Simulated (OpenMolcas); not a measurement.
# Re⁴⁺ among point charges: CASSCF and CASPT2 levels and susceptibility, part 2 of 2

How does a field of 6 point charges split the states of Re⁴⁺, and what χT follows?

OpenMolcas 26.06; ANO-RCC-VTZP, DKH2, active space 3 electrons in 5 orbitals (5d), orbitals: per spin and parity. Surroundings: 6 point charges of -1.36 e arranged as a tetragonal octahedron (D4h), 2.26 Å from the ion, with the axial distance 2.644 Å. The steps go on from the part before.

### Step 6. CASPT2: IPEA 0.25, imaginary shift 0.1 (closed shells correlated: 5s 5p)

Input file a.inp:

```
>>> COPY JOB001 $Project.JobIph
&CASPT2
Multistate=10 1 2 3 4 5 6 7 8 9 10
NoMult
Frozen=14 16
IPEA=0.25
Imaginary=0.1
MaxIter=60
WThr=0.0 0.3 0.05
PrWF=0.5
NoMix
>>> COPY JOB002 $Project.JobIph
&CASPT2
Multistate=40 1 2 3 4 5 6 7 8 9 10 11 12 13 14 15 16 17 18 19 20 21 22
23 24 25 26 27 28 29 30 31 32 33 34 35 36 37 38 39 40
NoMult
Frozen=14 16
IPEA=0.25
Imaginary=0.1
MaxIter=60
WThr=0.0 0.3 0.05
PrWF=0.5
NoMix
```

The program printed:

```text
Orbital specifications:
      -----------------------

      Symmetry species                           1   2
                                                ag  au
      Frozen orbitals                           14  16
      Inactive orbitals                          1   3
      Active orbitals                            5   0
      Secondary orbitals                        31  34
      Deleted orbitals                           0   0
      Number of basis functions                 51  53
Type of calculation                        SS-CASPT2
      Fock operator                              state-specific
      IPEA shift                                 0.25
      Real shift                                 0.00
      Imaginary shift                            0.10
      The input orbitals will be transformed to quasi-canonical
Reference energy:      -16680.6588191406
      E2 (Non-variational):      -0.2454188274
      Shift correction:          -0.0000740242
      E2 (Variational):          -0.2454928516
      Total energy:          -16680.9043119922
      Residual norm:              0.0000008818
      Reference weight:           0.96325
      Contributions to the CASPT2 correlation energy
      Active & Virtual Only:         -0.0135833366
      One Inactive Excited:          -0.1071172098
      Two Inactive Excited:          -0.1247182810
Reference energy:      -16680.6465208220
      E2 (Non-variational):      -0.2466187949
      Shift correction:          -0.0000763140
      E2 (Variational):          -0.2466951089
      Total energy:          -16680.8932159309
      Residual norm:              0.0000000435
      Reference weight:           0.96277
      Contributions to the CASPT2 correlation energy
      Active & Virtual Only:         -0.0140520866
      One Inactive Excited:          -0.1077281416
      Two Inactive Excited:          -0.1248385667
::    CASPT2 Root  1     Total energy: -16680.90431199
::    CASPT2 Root  2     Total energy: -16680.89321593
::    CASPT2 Root  3     Total energy: -16680.89321593
::    CASPT2 Root  4     Total energy: -16680.88315749
::    CASPT2 Root  5     Total energy: -16680.88309092
::    CASPT2 Root  6     Total energy: -16680.87506858
::    CASPT2 Root  7     Total energy: -16680.87506858
::    CASPT2 Root  8     Total energy: -16680.84048584
::    CASPT2 Root  9     Total energy: -16680.82734629
::    CASPT2 Root 10     Total energy: -16680.82734630
Orbital specifications:
      -----------------------

      Symmetry species                           1   2
                                                ag  au
      Frozen orbitals                           14  16
      Inactive orbitals                          1   3
      Active orbitals                            5   0
      Secondary orbitals                        31  34
      Deleted orbitals                           0   0
      Number of basis functions                 51  53
Type of calculation                        SS-CASPT2
      Fock operator                              state-specific
      IPEA shift                                 0.25
      Real shift                                 0.00
      Imaginary shift                            0.10
      The input orbitals will be transformed to quasi-canonical
Reference energy:      -16680.5894541016
      E2 (Non-variational):      -0.2565025250
      Shift correction:          -0.0001406670
      E2 (Variational):          -0.2566431920
      Total energy:          -16680.8460972937
      Residual norm:              0.0000000475
      Reference weight:           0.95798
      Contributions to the CASPT2 correlation energy
      Active & Virtual Only:         -0.0224514416
      One Inactive Excited:          -0.1080023507
      Two Inactive Excited:          -0.1260487327
Reference energy:      -16680.5884836953
      E2 (Non-variational):      -0.2557499563
      Shift correction:          -0.0001089041
      E2 (Variational):          -0.2558588604
      Total energy:          -16680.8443425557
      Residual norm:              0.0000000430
      Reference weight:           0.95912
      Contributions to the CASPT2 correlation energy
      Active & Virtual Only:         -0.0224664617
      One Inactive Excited:          -0.1073124850
      Two Inactive Excited:          -0.1259710096
::    CASPT2 Root  1     Total energy: -16680.84609729
::    CASPT2 Root  2     Total energy: -16680.84434256
::    CASPT2 Root  3     Total energy: -16680.84434255
::    CASPT2 Root  4     Total energy: -16680.84388683
::    CASPT2 Root  5     Total energy: -16680.84265483
::    CASPT2 Root  6     Total energy: -16680.83648130
::    CASPT2 Root  7     Total energy: -16680.83458435
::    CASPT2 Root  8     Total energy: -16680.83458434
::    CASPT2 Root  9     Total energy: -16680.83403935
::    CASPT2 Root 10     Total energy: -16680.83161541
::    CASPT2 Root 11     Total energy: -16680.83161540
::    CASPT2 Root 12     Total energy: -16680.82624392
::    CASPT2 Root 13     Total energy: -16680.82725495
::    CASPT2 Root 14     Total energy: -16680.82196563
::    CASPT2 Root 15     Total energy: -16680.82140956
::    CASPT2 Root 16     Total energy: -16680.82140958
::    CASPT2 Root 17     Total energy: -16680.82213146
::    CASPT2 Root 18     Total energy: -16680.81267715
::    CASPT2 Root 19     Total energy: -16680.80928433
::    CASPT2 Root 20     Total energy: -16680.80928433
::    CASPT2 Root 21     Total energy: -16680.81109380
::    CASPT2 Root 22     Total energy: -16680.80551599
::    CASPT2 Root 23     Total energy: -16680.80551597
::    CASPT2 Root 24     Total energy: -16680.79582564
::    CASPT2 Root 25     Total energy: -16680.79532590
::    CASPT2 Root 26     Total energy: -16680.78947825
::    CASPT2 Root 27     Total energy: -16680.78947828
::    CASPT2 Root 28     Total energy: -16680.78233064
::    CASPT2 Root 29     Total energy: -16680.77096397
::    CASPT2 Root 30     Total energy: -16680.76760655
```

This run: 15 s of run time, 1 thread of Arm Neoverse V2, shared host.

SS-CASPT2: lowest energy less the reference's lowest, -0.2455 hartree; reference weights 0.946 to 0.963.

States without spin-orbit coupling:

| state | degeneracy | E (cm-1) | free-ion L (%) |
| --- | --- | --- | --- |
| 4B1 | 1 | 0 | F (100) |
| 4E | 2 | 2435 | F (98) |
| 4B2 | 1 | 4643 | F (100) |
| 4A2 | 1 | 4657 | F (82) |
| 4E | 2 | 6418 | F (100) |
| 2A1 | 1 | 12777 | G (79) |
| 2E | 2 | 13162 | G (64) |
| 2B1 | 1 | 13262 | G (77) |
| 2A2 | 1 | 13532 | G (61) |
| 4A2 | 1 | 14008 | P (82) |
| 2A1 | 1 | 14887 | G (98) |
| 2E | 2 | 15303 | G (81) |
| 2B2 | 1 | 15423 | G (75) |
| 2E | 2 | 15955 | H (50) |
| 4E | 2 | 16892 | P (98) |
| 2B2 | 1 | 16912 | H (56) |
| 2A2 | 1 | 17134 | H (81) |
| 2A2 | 1 | 18037 | P (84) |
| 2B1 | 1 | 18073 | H (50) |
| 2E | 2 | 18195 | P (51) |
| 2A1 | 1 | 20112 | H (51) |
| 2B2 | 1 | 20459 | D (74) |
| 2E | 2 | 20856 | H (61) |
| 2E | 2 | 21683 | H (75) |

With spin-orbit coupling:

```csv
E (cm-1),Degeneracy,Label,2S+1,g
0,2,E3/2,4,0.86 0.97 0.97
990,2,E1/2,4,0.88 1.03 1.03
5050,2,E3/2,4,2.00 2.86 2.86
5660,2,E1/2,4,1.48 3.27 3.27
6640,2,E3/2,4,0.17 1.50 1.50
8900,2,E3/2,4,0.57 3.95 3.95
9390,2,E1/2,4,2.75 2.98 2.98
10270,2,E1/2,4,1.20 1.20 3.66
10480,2,E3/2,4,1.41 2.67 2.67
12200,2,E1/2,4,2.46 3.78 3.78
12450,2,E3/2,4,0.73 3.02 3.02
12980,2,E1/2,4,1.28 1.90 1.90
13420,2,E3/2,4,2.64 2.64 3.60
14090,2,E1/2,4,2.94 2.94 7.31
15490,2,E3/2,4,1.23 1.23 3.46
15740,2,E1/2,4,0.61 0.61 0.95
16330,2,E1/2,4,0.63 0.63 2.34
18930,2,E1/2,2,0.80 0.80 2.46
19120,2,E3/2,2,2.42 2.69 2.69
19910,2,E1/2,2,1.34 1.34 1.97
20160,2,E1/2,2,0.96 3.44 3.44
20250,2,E3/2,2,0.42 3.63 3.63
20790,2,E3/2,2,1.64 1.64 2.97
21860,2,E3/2,2,0.03 0.03 2.61
```

Powder χT (cm³ K/mol): 0.08 at 2 K, 0.08 at 5 K, 0.08 at 10 K, 0.08 at 20 K, 0.09 at 50 K, 0.09 at 100 K, 0.10 at 150 K, 0.10 at 200 K, 0.11 at 250 K, 0.11 at 300 K.

### Step 7. The methods side by side

A. CASSCF
B. SS-CASPT2, IPEA 0.25, imaginary shift 0.1 (closed shells correlated: 5s 5p)

| method | ground state | first state of that spin (cm-1) | first gap with spin-orbit (cm-1) | χT at 300 K |
| --- | --- | --- | --- | --- |
| A | 4B1 | 4E 2699 | 928.7 | 0.12 |
| B | 4B1 | 4E 2435 | 987.9 | 0.11 |

### Step 8. Results

The summary covers parts 1 to 2.

| quantity | value |
| --- | --- |
| method | SS-CASPT2, IPEA 0.25, imaginary shift 0.1 (closed shells correlated: 5s 5p) |
| spin-free ground state | 4B1, 1-fold in its orbital part |
| first state of the same spin within the active space | 4E at 2440 cm⁻¹ |
| lowest level | 2-fold E3/2, g = 0.86, 0.97, 0.97 |
| next level | 987.9 cm⁻¹ |
| χT at 300 K | 0.11 cm³ K/mol |
| effective moment at 300 K | 0.96 μB |

Cost by method:

| method | time of its own steps | time with the reference |
| --- | --- | --- |
| A. CASSCF | 12 s | 12 s |
| B. SS-CASPT2, IPEA 0.25, imaginary shift 0.1, +5s 5p | 15 s | 27 s |

Times are of one thread on a shared host.

The spin-free ground state (4B1) comes to 100 % from free-ion F terms and keeps the highest spin of the shell. χT at 300 K is 0.11, against 1.88 cm³ K/mol for the spin alone, so spin-orbit coupling lowers it. The field of point charges can differ much from that of real complexes. This is an electrostatic model: the charges have no orbitals.
